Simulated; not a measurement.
# TaN, Ta6N6 slab: relaxing cell and atoms and relaxing the atoms

Aim: for TaN, Ta6N6 slab, 2 runs in a chain (relaxing cell and atoms and relaxing the atoms).

Method: DFT PBEsol, scalar-relativistic, plane waves, PAW.

## Step 1: Starting point

Symmetry: Fm-3m, No. 225, cubic system. Conventional cell: a = 4.420 Å, b = 4.420 Å, c = 4.420 Å, α = 90.00°, β = 90.00°, γ = 90.00°. Ta (site symmetry m-3m) has 6 N at 2.21 Å as nearest neighbours. N (site symmetry m-3m) is surrounded by 6 Ta at 2.21 Å.

As a file:

```
CELL_PARAMETERS angstrom
0.00000 2.21000 2.21000
2.21000 0.00000 2.21000
2.21000 2.21000 0.00000
ATOMIC_POSITIONS crystal
Ta 0.00000 0.00000 0.00000
N 0.50000 0.50000 0.50000
```

## Step 2: Relaxing cell and atoms: TaN, no spin

Input file input.yaml:

```yaml
crystal:
  lattice:
    - [0.0, 2.21, 2.21]
    - [2.21, 0.0, 2.21]
    - [2.21, 2.21, 0.0]
  atoms:
    - { symbol: Ta, position: [0.0, 0.0, 0.0] }
    - { symbol: "N", position: [0.5, 0.5, 0.5] }
scf:
  occupations: { method: gaussian, width: 0.1 }
output:
  forces: true
  stress: true
  eigenvalues: true
  write_density: true
  write_potential: true
  elf: true
  volumetric_format: npy
hamiltonian:
  xc: pbesol
kpoints:
  mp_grid: { grid: [16, 16, 16] }
relax:
  f_tol: 0.005
  max_steps: 60
  cell: { stress_tol: 0.02 }
```

On the command line:

```
$ dft run input.yaml --threads 4 --pin off --max-ram 8192MiB --backend cpu --events-out ev --progress --plain --runs-dir out
```

The log of the run:

```text
Warning: RAYON_NUM_THREADS=4 ignored (pool sized by the plan → 4); use --threads N
Engine: dft, x86_64-unknown-linux-gnu
Pseudopotentials: kind: paw
Pseudopotential: Ta, paw, valence charge 13, recommended cutoff 420 eV (normal), Ta.paw
Pseudopotential: N, paw, valence charge 5, recommended cutoff 420 eV (normal), N.paw
Functional definition: PBEsol
  exchange = pbesol_x
  correlation = pbesol_c
Crystal: 2 atoms, lattice volume = 21.588 Å³
Basis set: ecut = 420 eV, 411 PW (Γ), exchange–correlation on 48×48×48 points (8 copies of the dense FFT grid, shifted against one another)
Bands: 13, of which v1, the nominal top of the filled ones, is band 9 counted from 1 (8 counted from 0)
Symmetry: 48 space group operations
Space group: Fm-3m (ITA 225), of the structure as read, at distance tolerance 2.8e-5 Å
k-points: 145 of 4096
Non-local potential: Ta, projectors of the file, l = 0: 3, l = 1: 2, l = 2: 2, l = 3: 1
Non-local potential: N, projectors of the file, l = 0: 2, l = 1: 2, l = 2: 1
PAW form: soft (Blöchl's): semilocal exchange-correlation on the pseudo side does not see the compensation charge
PAW frozen core: Ta, regenerated for the run's functional, and the local potential with it (the file was generated under x = pbe(κ = 0.804, μ = 0.2195149727645171), c = pbe(β = 0.06672455060314922))
PAW frozen core: N, regenerated for the run's functional, and the local potential with it (the file was generated under x = pbe(κ = 0.804, μ = 0.2195149727645171), c = pbe(β = 0.06672455060314922))
PAW one-centre angular grid: Ta, 590 points (default); XC on 64 Gauss nodes
PAW one-centre angular grid: N, 110 points (default); XC on 64 Gauss nodes
Initial density: superposition of atomic densities (neutral atoms: chi_scale 0, normalization atom), corrected by the library's trained network
Initial wavefunctions: pseudopotential atomic-orbital guess
Functional: x = pbesol(κ = 0.804, μ = 0.12345679012345678), c = pbesol(β = 0.046)
SCF iter   1: F=—  HF=-10187.048728 eV  |F-HF|=—  |Δ(HF+E_count)|=         —  Δρ=1.39e-2  dr2=4.33e-2  ethr=1.77e-3  ⟨swp⟩=5.6  Hψ=22314  notcnv=0  defer=82
automatic band count: the SCF goes on with 17 bands, as 13 were too few: the levels above may hold too much charge
preconditioner: auto → none  [metal: Δε(μ)=0.061 eV  Ē_g=15.286 eV  σ=0.100 eV  W_gap=0.31  n_scr=8 (ndim 8)  ℏωp=25.3 eV  f_vac=0.000  D(μ)=1.15/eV (n_scr^D=14)  sad-step TF]
SCF iter   2: F=—  HF=-10187.042634 eV  |F-HF|=—  |Δ(HF+E_count)|=   6.09e-3  Δρ=9.03e-3  dr2=2.00e-2  ethr=2.41e-4  ⟨swp⟩=1.0  Hψ=3625  notcnv=0  defer=82
SCF iter   3: F=—  HF=-10187.037878 eV  |F-HF|=—  |Δ(HF+E_count)|=   4.76e-3  Δρ=8.83e-4  dr2=1.36e-4  ethr=1.11e-4  ⟨swp⟩=2.0  Hψ=2526  notcnv=0  defer=84
SCF iter   4: F=—  HF=-10187.037806 eV  |F-HF|=—  |Δ(HF+E_count)|=   7.15e-5  Δρ=1.03e-4  dr2=2.85e-6  ethr=7.55e-7  ⟨swp⟩=2.3  Hψ=3123  notcnv=0  defer=84
SCF iter   5: F=—  HF=-10187.037805 eV  |F-HF|=—  |Δ(HF+E_count)|=   1.01e-6  Δρ=1.46e-5  dr2=1.90e-8  ethr=1.58e-8  ⟨swp⟩=2.7  Hψ=3242  notcnv=0  defer=84
SCF iter   6: F=-10187.037805 eV  HF=-10187.037805 eV  |F-HF|=2.87e-10  |Δ(HF+E_count)|=   2.72e-9  Δρ=2.02e-6  dr2=1.54e-10  ethr=1.06e-10  ⟨swp⟩=9.0  Hψ=14479  notcnv=0
SCF 1 converged in 6 iterations: F = -10187.037805 eV  dr2 = 1.54e-10
relax step   1: F+E_penalty+E_count = -10187.03780502 eV  Δ(F+E_penalty+E_count) = +0.000e0 eV  max|allowed force component| = 6.311e-30 eV/Å  Δτ_max = 0.0000 Å  P = -10.054 GPa  Ω = 21.588 Å³  (6 SCF iters, dr2 threshold 1.00e-7 eV, accepted)
Crystal: 2 atoms, lattice volume = 20.663 Å³
Bands: 17, of which v1, the nominal top of the filled ones, is band 9 counted from 1 (8 counted from 0)
Initial density: handed on by an earlier stage of this run
Initial wavefunctions: those handed on with the density
iter 1 solved again at ethr=5.56e-5 eV; its pass at ethr=3.10e-3 eV (dr2=1.00e-2 eV) is discarded
SCF iter   1: F=—  HF=-10187.058977 eV  |F-HF|=—  |Δ(HF+E_count)|=         —  Δρ=7.19e-3  dr2=1.04e-2  ethr=5.56e-5  ⟨swp⟩=1.6  Hψ=14688  notcnv=0
preconditioner: auto → none  [metal: Δε(μ)=0.007 eV  Ē_g=15.922 eV  σ=0.100 eV  W_gap=0.04  n_scr=8 (ndim 8)  ℏωp=25.8 eV  f_vac=0.000  D(μ)=1.11/eV (n_scr^D=14)]
SCF iter   2: F=—  HF=-10187.056863 eV  |F-HF|=—  |Δ(HF+E_count)|=   2.11e-3  Δρ=2.74e-3  dr2=1.76e-3  ethr=5.56e-5  ⟨swp⟩=1.0  Hψ=2465  notcnv=0
SCF iter   3: F=—  HF=-10187.056484 eV  |F-HF|=—  |Δ(HF+E_count)|=   3.79e-4  Δρ=3.36e-4  dr2=2.17e-5  ethr=9.79e-6  ⟨swp⟩=1.1  Hψ=2513  notcnv=0
SCF iter   4: F=—  HF=-10187.056481 eV  |F-HF|=—  |Δ(HF+E_count)|=   3.01e-6  Δρ=4.33e-5  dr2=2.82e-7  ethr=1.20e-7  ⟨swp⟩=1.4  Hψ=2704  notcnv=0
iter 5 did not close the SCF: its close was put off for the readings that it lacked (scf_convergence_deferred on its scf_iter line)
SCF iter   5: F=-10187.056481 eV  HF=-10187.056481 eV  |F-HF|=1.12e-9  |Δ(HF+E_count)|=   8.78e-9  Δρ=6.03e-6  dr2=4.38e-9  ethr=1.57e-9  ⟨swp⟩=2.4  Hψ=3251  notcnv=0
SCF iter   6: F=-10187.056481 eV  HF=-10187.056481 eV  |F-HF|=1.16e-10  |Δ(HF+E_count)|=  4.09e-10  Δρ=9.63e-7  dr2=1.42e-10  ethr=2.44e-11  ⟨swp⟩=4.8  Hψ=10611  notcnv=0
SCF 2 converged in 6 iterations: F = -10187.056481 eV  dr2 = 1.42e-10
relax step   2: F+E_penalty+E_count = -10187.05648089 eV  Δ(F+E_penalty+E_count) = -1.868e-2 eV  max|allowed force component| = 6.278e-30 eV/Å  Δτ_max = 0.0000 Å  P = +5.217 GPa  Ω = 20.663 Å³  energy of the carried Pulay correction = +2.998e-3 eV  (6 SCF iters, dr2 threshold 2.00e-7 eV, accepted)
Crystal: 2 atoms, lattice volume = 20.970 Å³
iter 1 solved again at ethr=7.75e-6 eV; its pass at ethr=3.10e-3 eV (dr2=1.40e-3 eV) is discarded
SCF iter   1: F=—  HF=-10187.060476 eV  |F-HF|=—  |Δ(HF+E_count)|=         —  Δρ=2.53e-3  dr2=1.32e-3  ethr=7.75e-6  ⟨swp⟩=2.6  Hψ=13943  notcnv=0
preconditioner: auto → none  [metal: Δε(μ)=0.013 eV  Ē_g=15.700 eV  σ=0.100 eV  W_gap=0.07  n_scr=8 (ndim 8)  ℏωp=25.6 eV  f_vac=0.000  D(μ)=1.12/eV (n_scr^D=14)]
SCF iter   2: F=—  HF=-10187.060212 eV  |F-HF|=—  |Δ(HF+E_count)|=   2.64e-4  Δρ=9.32e-4  dr2=2.13e-4  ethr=7.36e-6  ⟨swp⟩=1.0  Hψ=2471  notcnv=0
SCF iter   3: F=—  HF=-10187.060159 eV  |F-HF|=—  |Δ(HF+E_count)|=   5.28e-5  Δρ=1.54e-4  dr2=5.32e-6  ethr=1.18e-6  ⟨swp⟩=1.0  Hψ=2473  notcnv=0
SCF iter   4: F=—  HF=-10187.060158 eV  |F-HF|=—  |Δ(HF+E_count)|=   8.93e-7  Δρ=2.18e-5  dr2=8.02e-8  ethr=2.96e-8  ⟨swp⟩=1.7  Hψ=2753  notcnv=0
iter 5 did not close the SCF: its close was put off for the readings that it lacked (scf_convergence_deferred on its scf_iter line)
SCF iter   5: F=-10187.060158 eV  HF=-10187.060158 eV  |F-HF|=7.60e-10  |Δ(HF+E_count)|=   3.41e-8  Δρ=4.89e-6  dr2=2.82e-9  ethr=4.46e-10  ⟨swp⟩=2.1  Hψ=3608  notcnv=0
SCF iter   6: F=-10187.060158 eV  HF=-10187.060158 eV  |F-HF|=9.82e-11  |Δ(HF+E_count)|=  3.62e-10  Δρ=9.53e-7  dr2=1.27e-10  ethr=1.57e-11  ⟨swp⟩=4.7  Hψ=10410  notcnv=0
SCF 3 converged in 6 iterations: F = -10187.060158 eV  dr2 = 1.27e-10
relax step   3: F+E_penalty+E_count = -10187.06015828 eV  Δ(F+E_penalty+E_count) = -3.677e-3 eV  max|allowed force component| = 3.879e-30 eV/Å  Δτ_max = 0.0000 Å  P = -0.252 GPa  Ω = 20.970 Å³  energy of the carried Pulay correction = +1.988e-3 eV  (6 SCF iters, dr2 threshold 2.00e-7 eV, accepted)
[... 13 lines left out ...]
relax step   4: F+E_penalty+E_count = -10187.06021777 eV  Δ(F+E_penalty+E_count) = -5.949e-5 eV  max|allowed force component| = 3.879e-30 eV/Å  Δτ_max = 0.0000 Å  P = -0.001 GPa  Ω = 20.955 Å³  energy of the carried Pulay correction = +2.036e-3 eV  (6 SCF iters, dr2 threshold 1.59e-7 eV, accepted)
[... 16 lines left out ...]
relax step   5: F+E_penalty+E_count = -10187.05848710 eV  Δ(F+E_penalty+E_count) = +1.731e-3 eV  max|allowed force component| = 5.062e-30 eV/Å  Δτ_max = 0.0000 Å  P = -0.140 GPa  Ω = 20.955 Å³  stress off target by 1.40e-1 GPa  SCF on the basis re-selected at this cell (its energy is not comparable with the rows above)  (9 SCF iters)
[... 14 lines left out ...]
relax step   6: F+E_penalty+E_count = -10187.05851720 eV  Δ(F+E_penalty+E_count) = -3.010e-5 eV  max|allowed force component| = 5.111e-30 eV/Å  Δτ_max = 0.0000 Å  P = -0.000 GPa  Ω = 20.947 Å³  energy of the carried Pulay correction = +2.651e-5 eV  (6 SCF iters, accepted)
iter 1 solved again at ethr=3.42e-8 eV; its pass at ethr=3.10e-3 eV (dr2=6.16e-6 eV) is discarded
SCF iter   1: F=—  HF=-10187.058449 eV  |F-HF|=—  |Δ(HF+E_count)|=         —  Δρ=5.93e-6  dr2=1.19e-9  ethr=3.42e-8  ⟨swp⟩=3.3  Hψ=18941  notcnv=0
SCF iter   2: F=—  HF=-10187.058449 eV  |F-HF|=—  |Δ(HF+E_count)|=   5.47e-8  Δρ=2.80e-6  dr2=2.01e-10  ethr=6.63e-12  ⟨swp⟩=2.7  Hψ=4002  notcnv=0
iter 3 did not close the SCF: its close was put off for the readings that it lacked (scf_convergence_deferred on its scf_iter line)
SCF iter   3: F=-10187.058449 eV  HF=-10187.058449 eV  |F-HF|=3.64e-12  |Δ(HF+E_count)|=  2.82e-10  Δρ=2.70e-7  dr2=2.31e-12  ethr=1.12e-12  ⟨swp⟩=2.0  Hψ=3065  notcnv=0
iter 4 did not close the SCF: its close was put off for the readings that it lacked (scf_convergence_deferred on its scf_iter line)
SCF iter   4: F=-10187.058449 eV  HF=-10187.058449 eV  |F-HF|=1.82e-12  |Δ(HF+E_count)|=  3.64e-12  Δρ=2.26e-8  dr2=4.33e-14  ethr=1.00e-12  ⟨swp⟩=1.0  Hψ=2465  notcnv=0
iter 5 did not close the SCF: its close was put off for the readings that it lacked (scf_convergence_deferred on its scf_iter line)
SCF iter   5: F=-10187.058449 eV  HF=-10187.058449 eV  |F-HF|=1.82e-12  |Δ(HF+E_count)|=  5.46e-12  Δρ=3.23e-9  dr2=1.10e-15  ethr=1.00e-12  ⟨swp⟩=1.0  Hψ=2465  notcnv=0
iter 6 did not close the SCF: its close was put off for the readings that it lacked (scf_convergence_deferred on its scf_iter line)
SCF iter   6: F=-10187.058449 eV  HF=-10187.058449 eV  |F-HF|=1.82e-12  |Δ(HF+E_count)|=  3.64e-12  Δρ=7.00e-10  dr2=9.58e-17  ethr=1.00e-12  ⟨swp⟩=1.0  Hψ=2465  notcnv=0
SCF iter   7: F=-10187.058449 eV  HF=-10187.058449 eV  |F-HF|=5.46e-12  |Δ(HF+E_count)|=  5.46e-12  Δρ=9.89e-11  dr2=1.05e-18  ethr=1.00e-12  ⟨swp⟩=1.9  Hψ=5819  notcnv=0
SCF 7 converged in 7 iterations: F = -10187.058449 eV  dr2 = 1.05e-18
relax step   7: F+E_penalty+E_count = -10187.05844919 eV  Δ(F+E_penalty+E_count) = +6.801e-5 eV  max|allowed force component| = 3.747e-30 eV/Å  Δτ_max = 0.0000 Å  P = -0.002 GPa  Ω = 20.947 Å³  stress off target by 1.75e-3 GPa  SCF on the basis re-selected at this cell (its energy is not comparable with the rows above)  (7 SCF iters)
basis re-selected at this cell: Δ(F+E_penalty+E_count) = +6.801e-5 eV, ΔP = -0.001 GPa vs the last step (what re-selecting the basis moved, of the pressure what is left beyond the Pulay correction that the steps carried, after the strain that the cell walked since its last selection, with what the two solves' SCF thresholds leave and, on support functions, any second-order correction that the steps lacked; it is no measure of the basis error at this ecutwfc). This SCF's stress stands 1.75e-3 GPa from its target on what of the cell is left free (relax.cell.stress_tol is 2.00e-2 GPa) and its largest allowed force component is 3.75e-30 eV/Å (relax.f_tol is 5.00e-3 eV/Å): within both
SCF converged after 7 iterations
Free energy (F): -10187.058449 eV
Harris-Foulkes:  -10187.058449 eV  (|F-HF|=5.46e-12)
Internal energy: -10187.052828 eV  (E = F + TS)
E sigma→0 (E₀):  -10187.055638 eV
Entropy (-TS):   -0.005622 eV (-2.811 meV/atom)
Fermi energy:    21.874514 eV
--- Per-component energies (eV) ---
  E_band       = -40.904452
  E_kinetic    = 501.622558
  E_local      = -574.612373  (includes V_loc(G=0)·N_el)
  E_nonlocal   = 62.962584
  E_hartree    = 193.335279
  E_xc         = -278.424797
  E_vxc        = -282.379530  (∫ρ·V_xc dr)
  E_paw        = -8395.600280  (= ΣΔE_a)
  E_vpaw       = -135.168487  (= ΣTr[D̂ρ^β])
  E_aug_tail   = 0.000239  (compensation charges beyond the density's cutoff)
  E_ewald      = -1696.577782
  E_core_change = 0.241745  (= ΣΔE_core)
  E_smearing   = -0.005622  (= −TS)
  E_closure    = 0.000000  (closes the sum)
  Σ components = -10187.058449   (vs F -10187.058449, Δ=0.00e0)
--- Forces (eV/Å), atoms counted from 1 ---
  atom   1  Ta    -0.00000000     0.00000000     0.00000000
  atom   2  N      0.00000000    -0.00000000     0.00000000
  max |Σ_I F_I| component: 6.25e-30 eV/Å
--- Stress (GPa, compression-positive) ---
       -0.001750      -0.000000      -0.000000
       -0.000000      -0.001750      -0.000000
       -0.000000      -0.000000      -0.001750
  P = ⅓ Tr σ = -0.0017 GPa (-0.017 kbar)
--- Band table (eV; the first three rows and the last of 145) ---
  k-point 0: bands = ["-47.4948", "-13.7397", "-13.7397", "-13.7397", "2.9737", "18.0447", "18.0447", "18.0447", "19.7225", "19.7225", "19.7225", "21.9301", "21.9301", "23.5365", "31.0222", "46.2778", "46.2778"]
  k-point 1: bands = ["-47.4925", "-13.7774", "-13.7430", "-13.7430", "3.0718", "17.5227", "17.6915", "17.6915", "19.8851", "19.8851", "19.9596", "22.3338", "22.3338", "23.8266", "31.3210", "44.6959", "45.4996"]
  k-point 2: bands = ["-47.4859", "-13.8835", "-13.7526", "-13.7526", "3.3552", "16.4709", "16.9655", "16.9655", "20.2613", "20.2613", "20.3074", "23.3116", "23.3116", "24.5679", "32.1512", "42.4205", "43.8185"]
  k-point 144: bands = ["-47.4132", "-14.2836", "-14.2836", "-14.0710", "4.9341", "14.3304", "15.0396", "15.0396", "21.6950", "21.6950", "25.5628", "26.0992", "26.5076", "31.9824", "33.9248", "33.9248", "37.2329"]
--- Relaxed structure (5 steps of the walk, 5 accepted, 2 SCFs on fresh bases) ---
  F+E_penalty+E_count = -10187.05844919 eV   max|allowed force component| = 3.747e-30 eV/Å   (the final SCF, on the basis selected at the relaxed cell)
  cell:  # Å, volume = 20.9470 Å³
    - [6.444849440791367e-34, 2.1879169420328703, 2.1879169420328703]
    - [2.1879169420328703, -5.210814026574466e-34, 2.1879169420328703]
    - [2.1879169420328703, 2.1879169420328703, 9.872283313735206e-34]
  atoms:
    - { symbol: Ta, position: [-4.765805150842584e-36, 8.623837892002087e-36, 3.6310896387354706e-36] }
    - { symbol: N, position: [0.5, 0.5, 0.5] }
```

Run time: 15 s. Hardware: 4 threads of Intel Xeon Platinum 8259CL at 2.50GHz (Skylake/Cascade Lake), shared host; peak memory 0.43 GiB.

The steps of the relaxation:

```
step  energy from step 1 (eV/cell)  largest force component (eV/Å)  pressure (GPa)  volume (Å³)
   1                        0.0000                          0.0000          -10.05        21.59
   2                       -0.0187                          0.0000            5.22        20.66
   3                       -0.0224                          0.0000           -0.25        20.97
   4                       -0.0224                          0.0000            0.00        20.96
   5                       -0.0207                          0.0000           -0.14        20.96
   6                       -0.0207                          0.0000            0.00        20.95
   7                       -0.0206                          0.0000            0.00        20.95
```

Step 1 is the start. Steps 5, 7 each repeat the geometry before them on a plane-wave basis chosen anew, so the energy can jump there without any move.

Lengths and angles in the start's conventional setting:

|  | before | after | change |
| --- | --- | --- | --- |
| a (Å) | 4.420 | 4.376 | -1.0 % |
| b (Å) | 4.420 | 4.376 | -1.0 % |
| c (Å) | 4.420 | 4.376 | -1.0 % |
| volume (Å³/atom) | 10.79 | 10.47 | -3.0 % |
| shortest distance (Å) | 2.210 | 2.188 | -1.0 % |
| space group (0.01 Å) | Fm-3m | Fm-3m | same |

The run keeps the 48 symmetry operations of the start, so it could not have lowered the symmetry.

Axes a, b and c in the maps are those of this run's conventional cell (a, b, c = 4.376, 4.376, 4.376 Å).

Density in a lattice plane of the grid's cell (edges 4.38 and 4.38 Å, at 0.000 of the third edge), which holds Ta and N.

Values in e/Å³, 12 rows by 12 columns:
```
4.39 3.97 1.59 0.50 0.84 2.13 3.05 2.13 0.84 0.49 1.59 3.97
2.22 1.59 0.60 0.32 0.45 0.84 1.16 0.84 0.45 0.32 0.60 1.59
0.63 0.50 0.32 0.25 0.32 0.50 0.63 0.49 0.32 0.25 0.32 0.49
1.16 0.84 0.45 0.32 0.60 1.59 2.22 1.59 0.60 0.32 0.45 0.84
3.05 2.13 0.84 0.50 1.59 3.97 4.39 3.97 1.59 0.49 0.84 2.13
3.50 3.05 1.16 0.63 2.22 4.39 3.05 4.39 2.22 0.63 1.16 3.05
3.05 2.13 0.84 0.49 1.59 3.97 4.39 3.97 1.59 0.50 0.84 2.13
1.16 0.84 0.45 0.32 0.60 1.59 2.22 1.59 0.60 0.32 0.45 0.84
0.63 0.49 0.32 0.25 0.32 0.49 0.63 0.50 0.32 0.25 0.32 0.50
2.22 1.59 0.60 0.32 0.45 0.84 1.16 0.84 0.45 0.32 0.60 1.59
4.39 3.97 1.59 0.49 0.84 2.13 3.05 2.13 0.84 0.50 1.59 3.97
3.05 4.39 2.22 0.63 1.16 3.05 3.50 3.05 1.16 0.63 2.22 4.39
```
Columns run along the first of these edges and rows up along the second, over one cell in 12 and 12 even steps from the bottom left corner. Atoms in the plane (fractional): Ta at (0.00, 0.00), Ta at (0.50, 0.50), N at (0.00, 0.50), N at (0.50, 1.00).

ELF in the same plane.

Ten even steps from ' ' (0.00) to '@' (0.78):
```
::==##%%**--::++@@@@%%==::==%%@@@@++::--**%%##==
##%%@@%%++::::++%%@@@@@@%%@@@@@@%%++::::++%%@@%%
%%%%##**--::::==**%%@@@@@@@@@@%%**==::::--**##%%
====--::::::::--==++****##****++==--::::::::--==
::::::::::::::::::::::::::::::::::::::::::::::::
##****++==--::::::::--======--::::::::--==++****
@@@@@@%%**==::::--**##%%%%%%##**--::::==**%%@@@@
%%@@@@@@%%++::::++%%@@%%##%%@@%%++::::++%%@@@@@@
::==%%@@@@++::--**%%##==::==##%%**--::++@@@@%%==
  ::##@@@@**::--**%%**..  ..**%%**--::**@@@@##::
::==%%@@@@++::--**%%##==::==##%%**--::++@@@@%%==
%%@@@@@@%%++::::++%%@@%%##%%@@%%++::::++%%@@@@@@
@@@@@@%%**==::::--**##%%%%%%##**--::::==**%%@@@@
##****++==--::::::::--======--::::::::--==++****
::::::::::::::::::::::::::::::::::::::::::::::::
====--::::::::--==++****##****++==--::::::::--==
%%%%##**--::::==**%%@@@@@@@@@@%%**==::::--**##%%
##%%@@%%++::::++%%@@@@@@%%@@@@@@%%++::::++%%@@%%
::==##%%**--::++@@@@%%==::==%%@@@@++::--**%%##==
  ..**%%**--::**@@@@##::  ::##@@@@**::--**%%**..
```
Columns run along the first of these edges and rows up along the second, over one cell in 24 and 20 even steps from the bottom left corner. Atoms in the plane (fractional): Ta at (0.00, 0.00), Ta at (0.50, 0.50), N at (0.00, 0.50), N at (0.50, 1.00).

Both are smooth fields of the valence electrons: close to the nuclei they are not physical.

The highest ELF values outside the cores: 0.80 in the shell around N, 0.6 Å from N.

(Part 1 of 2 ends here.)
